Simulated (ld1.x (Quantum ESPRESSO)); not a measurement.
# Pseudopotential generation for Ho: ultrasoft, PBE

Task: generate the file, and judge it by its errors in other configurations, its logarithmic derivatives, its ghosts and its cutoff.

Method: ld1.x (Quantum ESPRESSO) 7.5, PBE, scalar-relativistic.

## Step 1: Settings

Typed settings, in words:

```json
{
  "element": "holmium (Ho, Z = 67)",
  "type": "ultrasoft",
  "frozen core": "[Kr] 4d10",
  "valence charge": "21",
  "reference configuration": "4f11 5s2 5p6 5d0 6s2 6p0",
  "partial waves": "5s (bound): rcut 1.65, rcutus 2.00 bohr; 6s (bound): rcut 1.65, rcutus 2.00 bohr; 5p (bound): rcut 2.00, rcutus 2.20 bohr; 6p (bound, empty): rcut 2.00, rcutus 2.20 bohr; 5d (bound, empty): rcut 2.15, rcutus 3.00 bohr; 5d channel at 0.55 Ry: rcut 2.15, rcutus 3.00 bohr; 4f (bound): rcut 1.20, rcutus 1.50 bohr; 4f channel at 0.95 Ry: rcut 1.20, rcutus 1.50 bohr",
  "local potential": "all-electron potential smoothed inside 2.45 bohr (lloc = -1)",
  "core correction": "Bessel-smoothed model core, default radius (core density twice the valence density)",
  "augmentation charge": "PSQ, inside the norm-conserving radii"
}
```

## Step 2: The generation run

Ho.in

```
 &input
   title='Ho', zed=67., rel=1, dft='PBE', iswitch=3,
   config='[Xe] 4f11 5d0 6s2 6p0',
   nld=4, rlderiv=3.25, eminld=-6.0, emaxld=5.0, deld=0.02
 /
 &inputp
   pseudotype=3, tm=.true., lloc=-1, rcloc=2.45,
   nlcc=.true., new_core_ps=.true.,
   which_augfun='PSQ', rmatch_augfun_nc=.true.,
   file_pseudopw='Ho.UPF', file_wfcaegen='ae.wfc', file_wfcncgen='nc.wfc', file_beta='beta', file_chi='chi', file_wfcusgen='us.wfc'
 /
8
5S  1  0   2.00   0.00  1.65  2.00  0.0
6S  2  0   2.00   0.00  1.65  2.00  0.0
5P  2  1   6.00   0.00  2.00  2.20  0.0
6P  3  1   0.00   0.00  2.00  2.20  0.0
5D  3  2   0.00   0.00  2.15  3.00  0.0
5D  3  2   0.00   0.55  2.15  3.00  0.0
4F  4  3  11.00   0.00  1.20  1.50  0.0
4F  4  3   0.00   0.95  1.20  1.50  0.0
 &test
   configts(1)='4f11 5s2 5p6 5d0 6s2 6p0'
 /
```

The run is started by

```
ld1.x < Ho.in > Ho.out
```

Output in Ho.out (without the banner and most projector matrices):

```text
     Program LD1 v.7.5
     --------------------------- All-electron run ----------------------------

     Ho
     scalar relativistic calculation

     atomic number is 67.00
     dft =PBE   lsd =0 sic =0 latt =0  beta=0.20 tr2=1.0E-14
     Exchange-correlation= PBE
                           (   1   4   3   4   0   0   0)
     mesh =1265 r(mesh) =  99.01857 a.u. xmin = -7.00 dx = 0.01250
     1 Ry =  13.60569312 eV, c = 137.03599908

     n l     nl                  e(Ry)          e(Ha)          e(eV)
     1 0     1S 1( 2.00)     -4079.2450     -2039.6225    -55500.9551
     2 0     2S 1( 2.00)      -682.3114      -341.1557     -9283.3201
     2 1     2P 1( 6.00)      -604.4129      -302.2064     -8223.4560
     3 0     3S 1( 2.00)      -152.3901       -76.1951     -2073.3734
     3 1     3P 1( 6.00)      -128.5900       -64.2950     -1749.5567
     4 0     4S 1( 2.00)       -30.0998       -15.0499      -409.5280
     4 1     4P 1( 6.00)       -22.2694       -11.1347      -302.9907
     3 2     3D 1(10.00)       -98.4148       -49.2074     -1339.0017
     5 0     5S 1( 2.00)        -3.7025        -1.8513       -50.3753
     5 1     5P 1( 6.00)        -1.9011        -0.9505       -25.8656
     4 2     4D 1(10.00)       -11.6975        -5.8488      -159.1532
     4 3     4F 1(11.00)        -0.2309        -0.1155        -3.1421
     5 2     5D 1( 0.00)        -0.0766        -0.0383        -1.0416
     6 0     6S 1( 2.00)        -0.2784        -0.1392        -3.7880
     6 1     6P 1( 0.00)        -0.0843        -0.0421        -1.1463

     final scf error:  9.4E-15 reached in  24 iterations

     Etot =  -25232.704068 Ry,  -12616.352034 Ha, -343308.428208 eV

     Ekin =   27292.082600 Ry,   13646.041300 Ha,  371327.700541 eV
     Encl =  -61840.447780 Ry,  -30920.223890 Ha, -841382.155079 eV
     Eh   =    9856.161961 Ry,    4928.080980 Ha,  134099.915006 eV
     Exc  =    -540.500848 Ry,    -270.250424 Ha,   -7353.888677 eV

     normalization and overlap integrals

     s(1S/1S) =  1.000000  <r> =   0.0207  <r2> =    0.0006  r(max) =   0.0132
     s(2S/2S) =  1.000000  <r> =   0.0881  <r2> =    0.0092  r(max) =   0.0749
     s(2P/2P) =  1.000000  <r> =   0.0781  <r2> =    0.0074  r(max) =   0.0605
     s(3S/3S) =  1.000000  <r> =   0.2298  <r2> =    0.0604  r(max) =   0.2113
     s(3P/3P) =  1.000000  <r> =   0.2289  <r2> =    0.0607  r(max) =   0.2086
     s(4S/4S) =  1.000000  <r> =   0.5188  <r2> =    0.3038  r(max) =   0.4821
     s(4P/4P) =  1.000000  <r> =   0.5501  <r2> =    0.3443  r(max) =   0.5068
     s(3D/3D) =  1.000000  <r> =   0.2079  <r2> =    0.0507  r(max) =   0.1687
     s(5S/5S) =  1.000000  <r> =   1.2768  <r2> =    1.8375  r(max) =   1.1420
     s(5P/5P) =  1.000000  <r> =   1.5214  <r2> =    2.6430  r(max) =   1.2941
     s(4D/4D) =  1.000000  <r> =   0.5964  <r2> =    0.4131  r(max) =   0.5261
     s(4F/4F) =  1.000001  <r> =   0.8561  <r2> =    1.0316  r(max) =   0.5261
     s(5D/5D) =  1.000000  <r> =   3.5967  <r2> =   16.9538  r(max) =   2.1071
     s(6S/6S) =  1.000000  <r> =   4.0657  <r2> =   18.8738  r(max) =   3.4308
     s(6P/6P) =  1.000000  <r> =   5.9222  <r2> =   40.6555  r(max) =   4.7484

     ------------------------ End of All-electron run ------------------------

     --------------------- Generating US pseudopotential ---------------------

      Generating local potential from pseudized AE potential:
      Matching radius rcloc =   2.4500

      Local pseudo, rcloc= 2.448 Estimated cut-off energy=     4.16 Ry

      Computing core charge for nlcc:

       r > 0.71 : true rho core
      Core charge pseudized with two Bessel functions
      Integrated core pseudo-charge :  27.28
      Wfc-us  5S rcutus= 2.004  Estimated cut-off energy=    13.61 Ry
      Wfc-us  6S rcutus= 2.004  Estimated cut-off energy=    27.20 Ry
      Wfc-us  5P rcutus= 2.215  Estimated cut-off energy=    17.10 Ry
      Wfc-us  6P rcutus= 2.215  Estimated cut-off energy=    30.47 Ry
      Wfc-us  5D rcutus= 2.990  Estimated cut-off energy=    12.61 Ry
      Wfc-us  5D rcutus= 2.990  Estimated cut-off energy=    17.01 Ry
      Wfc-us  4F rcutus= 1.485  Estimated cut-off energy=    72.34 Ry
      Wfc-us  4F rcutus= 1.485  Estimated cut-off energy=   117.22 Ry

      Problem with multipole  2  0:  3  1 l3=  1      0.0001900

     Q pseudized with Bessel functions
     Expected ecutrho=    4292.0398 due to l1=  0   l2=  1

     ------------------- End of pseudopotential generation -------------------

     [... the all-electron block is printed once more ...]


     Computing logarithmic derivative in   3.24325
     Computing logarithmic derivative in   3.24325
     Computing the partial wave expansion
     R is outside the sphere for l=    0 j= 0.00
     R is outside the sphere for l=    0 j= 0.00
     R is outside the sphere for l=    1 j= 0.00
     R is outside the sphere for l=    1 j= 0.00
     R is outside the sphere for l=    2 j= 0.00
     R is outside the sphere for l=    2 j= 0.00
     R is outside the sphere for l=    3 j= 0.00
     R is outside the sphere for l=    3 j= 0.00

     ---------------------- Testing the pseudopotential ----------------------

     Ho
     scalar relativistic calculation

     atomic number is 67.00   valence charge is 21.00
     dft =PBE   lsd =0 sic =0 latt =0  beta=0.20 tr2=1.0E-14
     mesh =1265 r(mesh) =  99.01857 xmin = -7.00 dx = 0.01250

     n l     nl             e AE (Ry)        e PS (Ry)    De AE-PS (Ry)
     4 3     4F   1(11.00)       -0.23094       -0.23086       -0.00008
     1 0     5S   1( 2.00)       -3.70252       -3.70241       -0.00011
     2 1     5P   1( 6.00)       -1.90109       -1.90100       -0.00009
     3 2     5D   1( 0.00)       -0.07655       -0.07652       -0.00003
     2 0     6S   1( 2.00)       -0.27842       -0.27840       -0.00002
     3 1     6P   1( 0.00)       -0.08425       -0.08425       -0.00001

     eps = 9.8E-15  iter = 10

     Etot =  -25232.704068 Ry,  -12616.352034 Ha, -343308.428208 eV
     Etotps =  -451.423295 Ry,    -225.711648 Ha,   -6141.926822 eV

     Ekin =      67.485627 Ry,      33.742813 Ha,     918.188725 eV
     Encl =    -686.237268 Ry,    -343.118634 Ha,   -9336.733675 eV
     Ehrt =     324.612976 Ry,     162.306488 Ha,    4416.584535 eV
     Ecxc =    -162.375555 Ry,     -81.187777 Ha,   -2209.231970 eV
     (Ecc =    -110.300746 Ry,     -55.150373 Ha,   -1500.718096 eV)
     Epseu=       5.090925 Ry,       2.545463 Ha,      69.265565 eV

     ---------------------- End of pseudopotential test ----------------------
```

Run time: 4.2 s. Hardware: 1 thread of Intel Xeon Platinum 8488C, shared host. (Generation and the later configuration tests together.)

Partial waves on a coarse radial grid (AE all-electron, PS pseudo):

| r (bohr) | 5d AE | 5d PS | 6p AE | 6p PS |
| --- | --- | --- | --- | --- |
| 0.150 | 0.1241 | 0.0007 | -0.0627 | -0.0149 |
| 0.300 | -0.0921 | 0.0056 | 0.0378 | -0.0561 |
| 0.450 | -0.2005 | 0.0183 | 0.0963 | -0.1136 |
| 0.600 | -0.1328 | 0.0414 | 0.0314 | -0.1743 |
| 0.750 | 0.0030 | 0.0758 | -0.0618 | -0.2245 |
| 0.900 | 0.1415 | 0.1210 | -0.1318 | -0.2540 |
| 1.050 | 0.2586 | 0.1752 | -0.1672 | -0.2578 |
| 1.200 | 0.3495 | 0.2349 | -0.1719 | -0.2369 |
| 1.350 | 0.4160 | 0.2963 | -0.1537 | -0.1968 |
| 1.500 | 0.4623 | 0.3551 | -0.1204 | -0.1451 |
| 1.650 | 0.4928 | 0.4075 | -0.0781 | -0.0894 |
| 1.800 | 0.5111 | 0.4506 | -0.0311 | -0.0347 |
| 1.950 | 0.5206 | 0.4827 | 0.0173 | 0.0168 |
| 2.100 | 0.5235 | 0.5032 | 0.0652 | 0.0652 |
| 2.250 | 0.5217 | 0.5131 | 0.1112 | 0.1112 |
| 2.400 | 0.5167 | 0.5144 | 0.1546 | 0.1546 |
| 2.550 | 0.5094 | 0.5095 | 0.1950 | 0.1950 |
| 2.700 | 0.5006 | 0.5010 | 0.2321 | 0.2321 |
| 2.850 | 0.4909 | 0.4910 | 0.2660 | 0.2660 |
| 3.000 | 0.4805 | 0.4805 | 0.2966 | 0.2966 |
| 3.150 | 0.4698 | 0.4698 | 0.3242 | 0.3242 |
| 3.300 | 0.4589 | 0.4589 | 0.3487 | 0.3487 |
| 3.450 | 0.4477 | 0.4477 | 0.3701 | 0.3701 |
| 3.600 | 0.4363 | 0.4363 | 0.3888 | 0.3888 |
| 3.750 | 0.4247 | 0.4247 | 0.4046 | 0.4046 |
| 3.900 | 0.4130 | 0.4130 | 0.4177 | 0.4177 |

## Step 3: Testing the new file in other configurations

Ho.test.in

```
 &input
   title='Ho', zed=67., rel=1, dft='PBE', iswitch=2,
   config='[Xe] 4f11 5d0 6s2 6p0'
 /
 &test
   file_pseudo='Ho.UPF', nconf=8,
   configts(1)='4f11 5s2 5p6 5d0 6s2 6p0',
   configts(2)='4f11 5s2 5p6 5d0 6s1 6p0',
   configts(3)='4f11 5s2 5p6 5d0 6s0 6p0',
   configts(4)='4f10 5s2 5p6 5d0 6s0 6p0',
   configts(5)='4f11 5s2 5p6 5d0 6s1 6p1',
   configts(6)='4f11 5s2 5p5 5d0 6s2 6p0',
   configts(7)='4f10 5s2 5p6 5d0 6s2 6p0',
   configts(8)='4f10 5s2 5p6 5d1 6s2 6p0'
 /
```

The run is started by

```
ld1.x < Ho.test.in > Ho.test.out
```

Ho.test.out, the pseudopotential blocks, each with the warnings that came before it:

```text
     ---------------------- Testing the pseudopotential ----------------------

     Ho
     scalar relativistic calculation

     atomic number is 67.00   valence charge is 21.00
     dft =PBE   lsd =0 sic =0 latt =0  beta=0.20 tr2=1.0E-14
     mesh =1265 r(mesh) =  99.01857 xmin = -7.00 dx = 0.01250

     n l     nl             e AE (Ry)        e PS (Ry)    De AE-PS (Ry)
     4 3     4F   1(11.00)       -0.23094       -0.23086       -0.00008
     1 0     5S   1( 2.00)       -3.70252       -3.70241       -0.00011
     2 1     5P   1( 6.00)       -1.90109       -1.90100       -0.00009
     3 2     5D   1( 0.00)       -0.07655       -0.07652       -0.00003
     2 0     6S   1( 2.00)       -0.27842       -0.27840       -0.00002
     3 1     6P   1( 0.00)       -0.08425       -0.08425       -0.00001

     eps = 9.8E-15  iter = 10

     Etot =  -25232.704068 Ry,  -12616.352034 Ha, -343308.428208 eV
     Etotps =  -451.423295 Ry,    -225.711648 Ha,   -6141.926821 eV

     Ekin =      67.485627 Ry,      33.742813 Ha,     918.188725 eV
     Encl =    -686.237268 Ry,    -343.118634 Ha,   -9336.733675 eV
     Ehrt =     324.612976 Ry,     162.306488 Ha,    4416.584535 eV
     Ecxc =    -162.375555 Ry,     -81.187777 Ha,   -2209.231970 eV
     (Ecc =    -110.300746 Ry,     -55.150373 Ha,   -1500.718096 eV)
     Epseu=       5.090925 Ry,       2.545463 Ha,      69.265565 eV

     ---------------------- End of pseudopotential test ----------------------

     ---------------------- Testing the pseudopotential ----------------------

     Ho
     scalar relativistic calculation

     atomic number is 67.00   valence charge is 21.00
     dft =PBE   lsd =0 sic =0 latt =0  beta=0.20 tr2=1.0E-14
     mesh =1265 r(mesh) =  99.01857 xmin = -7.00 dx = 0.01250

     n l     nl             e AE (Ry)        e PS (Ry)    De AE-PS (Ry)
     4 3     4F   1(11.00)       -0.70925       -0.70855       -0.00070
     1 0     5S   1( 2.00)       -4.18590       -4.18712        0.00122
     2 1     5P   1( 6.00)       -2.38334       -2.38423        0.00089
     3 2     5D   1( 0.00)       -0.49731       -0.49803        0.00072
     2 0     6S   1( 1.00)       -0.65789       -0.65807        0.00018
     3 1     6P   1( 0.00)       -0.40079       -0.40106        0.00027

     eps = 4.0E-16  iter = 11

     Etot =  -25232.240386 Ry,  -12616.120193 Ha, -343302.119494 eV
     Etotps =  -450.959380 Ry,    -225.479690 Ha,   -6135.614932 eV
     dEtot_ae =       0.463682 Ry
     dEtot_ps =       0.463915 Ry,   Delta E=      -0.000233 Ry

     Ekin =      66.949993 Ry,      33.474997 Ha,     910.901066 eV
     Encl =    -676.098723 Ry,    -338.049361 Ha,   -9198.791743 eV
     Ehrt =     314.830399 Ry,     157.415200 Ha,    4283.485796 eV
     Ecxc =    -162.105364 Ry,     -81.052682 Ha,   -2205.555834 eV
     (Ecc =    -110.300746 Ry,     -55.150373 Ha,   -1500.718096 eV)
     Epseu=       5.464314 Ry,       2.732157 Ha,      74.345782 eV

     ---------------------- End of pseudopotential test ----------------------

     ---------------------- Testing the pseudopotential ----------------------

     Ho
     scalar relativistic calculation

     atomic number is 67.00   valence charge is 21.00
     dft =PBE   lsd =0 sic =0 latt =0  beta=0.20 tr2=1.0E-14
     mesh =1265 r(mesh) =  99.01857 xmin = -7.00 dx = 0.01250

     n l     nl             e AE (Ry)        e PS (Ry)    De AE-PS (Ry)
     4 3     4F   1(11.00)       -1.26996       -1.26736       -0.00261
     1 0     5S   1( 2.00)       -4.75287       -4.75446        0.00159
     2 1     5P   1( 6.00)       -2.94598       -2.94699        0.00101
     3 2     5D   1( 0.00)       -0.99377       -0.99526        0.00148
     2 0     6S   1( 0.00)       -1.08035       -1.08018       -0.00017
     3 1     6P   1( 0.00)       -0.75086       -0.75204        0.00118

     eps = 1.4E-15  iter = 12

     Etot =  -25231.372311 Ry,  -12615.686156 Ha, -343290.308738 eV
     Etotps =  -450.090801 Ry,    -225.045401 Ha,   -6123.797322 eV
     dEtot_ae =       1.331757 Ry
     dEtot_ps =       1.332494 Ry,   Delta E=      -0.000737 Ry

     Ekin =      65.704350 Ry,      32.852175 Ha,     893.953226 eV
     Encl =    -664.210973 Ry,    -332.105486 Ha,   -9037.050664 eV
     Ehrt =     303.873346 Ry,     151.936673 Ha,    4134.407498 eV
     Ecxc =    -161.827511 Ry,     -80.913755 Ha,   -2201.775450 eV
     (Ecc =    -110.300746 Ry,     -55.150373 Ha,   -1500.718096 eV)
     Epseu=       6.369985 Ry,       3.184993 Ha,      86.668068 eV

     ---------------------- End of pseudopotential test ----------------------

     Warning: n=1, l=0 expected 0 nodes, found 1
     Warning: n=4, l=3 expected 0 nodes, found 1
     ---------------------- Testing the pseudopotential ----------------------

     Ho
     scalar relativistic calculation

     atomic number is 67.00   valence charge is 21.00
     dft =PBE   lsd =0 sic =0 latt =0  beta=0.20 tr2=1.0E-14
     mesh =1265 r(mesh) =  99.01857 xmin = -7.00 dx = 0.01250

     n l     nl             e AE (Ry)        e PS (Ry)    De AE-PS (Ry)
     4 3     4F   1(10.00)       -2.57904       -2.60167        0.02264  !
     1 0     5S   1( 2.00)       -5.88984       -5.89009        0.00025
     2 1     5P   1( 6.00)       -4.00596       -4.01352        0.00756  !
     3 2     5D   1( 0.00)       -1.83203       -1.82014       -0.01189  !
     2 0     6S   1( 0.00)       -1.71921       -1.69418       -0.02503  !
     3 1     6P   1( 0.00)       -1.29305       -1.28002       -0.01303  !

     eps = 5.6E-15  iter = 14

     Etot =  -25229.464161 Ry,  -12614.732080 Ha, -343264.347028 eV
     Etotps =  -448.179595 Ry,    -224.089798 Ha,   -6097.794039 eV
     dEtot_ae =       3.239907 Ry
     dEtot_ps =       3.243700 Ry,   Delta E=      -0.003793 Ry

     Ekin =      69.275998 Ry,      34.637999 Ha,     942.547970 eV
     Encl =    -638.277637 Ry,    -319.138818 Ha,   -8684.209653 eV
     Ehrt =     280.907482 Ry,     140.453741 Ha,    3821.940995 eV
     Ecxc =    -160.183899 Ry,     -80.091949 Ha,   -2179.412969 eV
     (Ecc =    -110.300746 Ry,     -55.150373 Ha,   -1500.718096 eV)
     Epseu=       0.098460 Ry,       0.049230 Ha,       1.339618 eV

     ---------------------- End of pseudopotential test ----------------------

     ---------------------- Testing the pseudopotential ----------------------

     Ho
     scalar relativistic calculation

     atomic number is 67.00   valence charge is 21.00
     dft =PBE   lsd =0 sic =0 latt =0  beta=0.20 tr2=1.0E-14
     mesh =1265 r(mesh) =  99.01857 xmin = -7.00 dx = 0.01250

     n l     nl             e AE (Ry)        e PS (Ry)    De AE-PS (Ry)
     4 3     4F   1(11.00)       -0.33896       -0.33940        0.00044
     1 0     5S   1( 2.00)       -3.81440       -3.81442        0.00002
     2 1     5P   1( 6.00)       -2.01191       -2.01169       -0.00022
     3 2     5D   1( 0.00)       -0.15349       -0.15349       -0.00000
     2 0     6S   1( 1.00)       -0.33915       -0.33910       -0.00005
     3 1     6P   1( 1.00)       -0.13161       -0.13160       -0.00001

     eps = 1.3E-15  iter = 12

     Etot =  -25232.503211 Ry,  -12616.251605 Ha, -343305.695409 eV
     Etotps =  -451.222367 Ry,    -225.611183 Ha,   -6139.193053 eV
     dEtot_ae =       0.200857 Ry
     dEtot_ps =       0.200928 Ry,   Delta E=      -0.000071 Ry

     Ekin =      67.289708 Ry,      33.644854 Ha,     915.523111 eV
     Encl =    -683.908498 Ry,    -341.954249 Ha,   -9305.049147 eV
     Ehrt =     322.388319 Ry,     161.194160 Ha,    4386.316538 eV
     Ecxc =    -162.297084 Ry,     -81.148542 Ha,   -2208.164321 eV
     (Ecc =    -110.300746 Ry,     -55.150373 Ha,   -1500.718096 eV)
     Epseu=       5.305188 Ry,       2.652594 Ha,      72.180767 eV

     ---------------------- End of pseudopotential test ----------------------
```

3 tests gave no usable energy difference (4f11 5s2 5p5 5d0 6s2 6p0; 4f10 5s2 5p6 5d0 6s2 6p0; 4f10 5s2 5p6 5d1 6s2 6p0); the test run stopped with "negative rho".

The tests as a table, with energies relative to 4f11 5s2 5p6 5d0 6s2 6p0. A star marks tests that logged a warning.

| valence configuration | charge | ΔE all-electron (eV) | error AE − PS (meV) |
| --- | --- | --- | --- |
| 4f11 5s2 5p6 5d0 6s1 6p0 | +1 | 6.309 | -3.2 |
| 4f11 5s2 5p6 5d0 6s0 6p0 | +2 | 18.119 | -10 |
| 4f10 5s2 5p6 5d0 6s0 6p0 * | +3 | 44.081 | -52 |
| 4f11 5s2 5p6 5d0 6s1 6p1 | 0 | 2.733 | -1.0 |

## Step 4: Logarithmic derivatives

Taken from the files of the generation run. The phase is arctan(r·u′/u) with u = r·R, unwrapped, with energies in Ry. A pole is an energy at which the radial function vanishes at the test radius. The pseudo phase is shifted by a multiple of π to meet the all-electron one at the reference energy. Levels narrower than the energy grid can be missing from the poles. Left out: s, where the overlap operator is not positive , so their phases aren't trusted. The last column is the largest difference on the grid between −1 and +1 Ry.

```tsv
channel	radius (bohr)	reference (Ry)	poles AE	poles PS	window around the reference with phases within 0.05 rad (Ry)	largest difference near zero (rad)
p	3.24	-0.08	-1.84, 2.60	-1.84, 2.49	below 3.5	0.006
d	3.24	-0.08	0.48, 4.65	0.48, 4.70	the whole range	0.000
f	3.24	-0.23	-0.21, 2.92	-0.21, 2.93	below 4.5	0.000
```

Phases (rad) along the scan:

| E (Ry) | p AE | p PS | f AE | f PS |
| --- | --- | --- | --- | --- |
| -6.00 | 1.439 | 1.439 | 1.451 | 1.451 |
| -5.48 | 1.432 | 1.432 | 1.446 | 1.446 |
| -4.96 | 1.424 | 1.424 | 1.440 | 1.440 |
| -4.44 | 1.414 | 1.414 | 1.434 | 1.434 |
| -3.92 | 1.402 | 1.402 | 1.426 | 1.426 |
| -3.40 | 1.386 | 1.385 | 1.417 | 1.417 |
| -2.88 | 1.361 | 1.361 | 1.406 | 1.406 |
| -2.36 | 1.306 | 1.306 | 1.393 | 1.393 |
| -1.84 | -1.572 | -1.572 | 1.375 | 1.375 |
| -1.32 | -1.798 | -1.798 | 1.351 | 1.351 |
| -0.80 | -1.884 | -1.885 | 1.314 | 1.314 |
| -0.28 | -2.032 | -2.032 | 1.097 | 1.097 |
| 0.24 | -2.482 | -2.482 | -1.934 | -1.934 |
| 0.76 | -3.848 | -3.854 | -2.155 | -2.155 |
| 1.28 | -4.424 | -4.429 | -3.050 | -3.049 |
| 1.80 | -4.595 | -4.602 | -4.278 | -4.277 |
| 2.32 | -4.680 | -4.690 | -4.577 | -4.576 |
| 2.84 | -4.737 | -4.755 | -4.699 | -4.697 |
| 3.36 | -4.787 | -4.825 | -4.783 | -4.780 |
| 3.88 | -4.844 | -4.952 | -4.878 | -4.870 |
| 4.40 | -4.928 | -5.673 | -5.061 | -5.030 |
| 4.92 | -5.114 | -7.540 | -5.981 | -5.684 |

## Step 5: Plane-wave convergence, by spherical Bessel functions

This step uses the generator's waves and projectors in a separate script. Basis: spherical Bessel functions vanishing at 20 bohr, q² up to the cutoff; potential fixed at the reference.

No cutoffs are read. The overlap operator is not positive in s (lowest eigenvalue -0.505), so the test is not defined there. The ghost test is not conclusive.

## Step 6: Summary of results

| quantity | value |
| --- | --- |
| cutoffs | not determined |
| bound ghosts | not determined |
| largest test error (AE − PS) | -52 meV, for 4f10 5s2 5p6 5d0 6s0 6p0 (this test logged a warning) (3 tests unsolved) |
| largest phase difference near zero energy, channels read | 0.006 rad |
| lowest eigenvalue of the overlap (Bessel basis) | -0.505 (s) |
| density cutoff estimated by the generator | 4292 Ry |

In words: The overlap operator is not positive definite in s, so a plane-wave run would break down once the basis is large enough. The worst unpolarised test, 4f10 5s2 5p6 5d0 6s0 6p0, is off by 52 meV on 44.1 eV; by total energies transferability rates as fair where solved. The test run broke off, so later configurations gave nothing; the verdict rests on few tests. No cutoffs are read. Ghosts could not be judged. Near zero energy the phases of the channels with partial waves that could be evaluated agree within 0.006 rad. All of this concerns the isolated atom, not yet a solid.
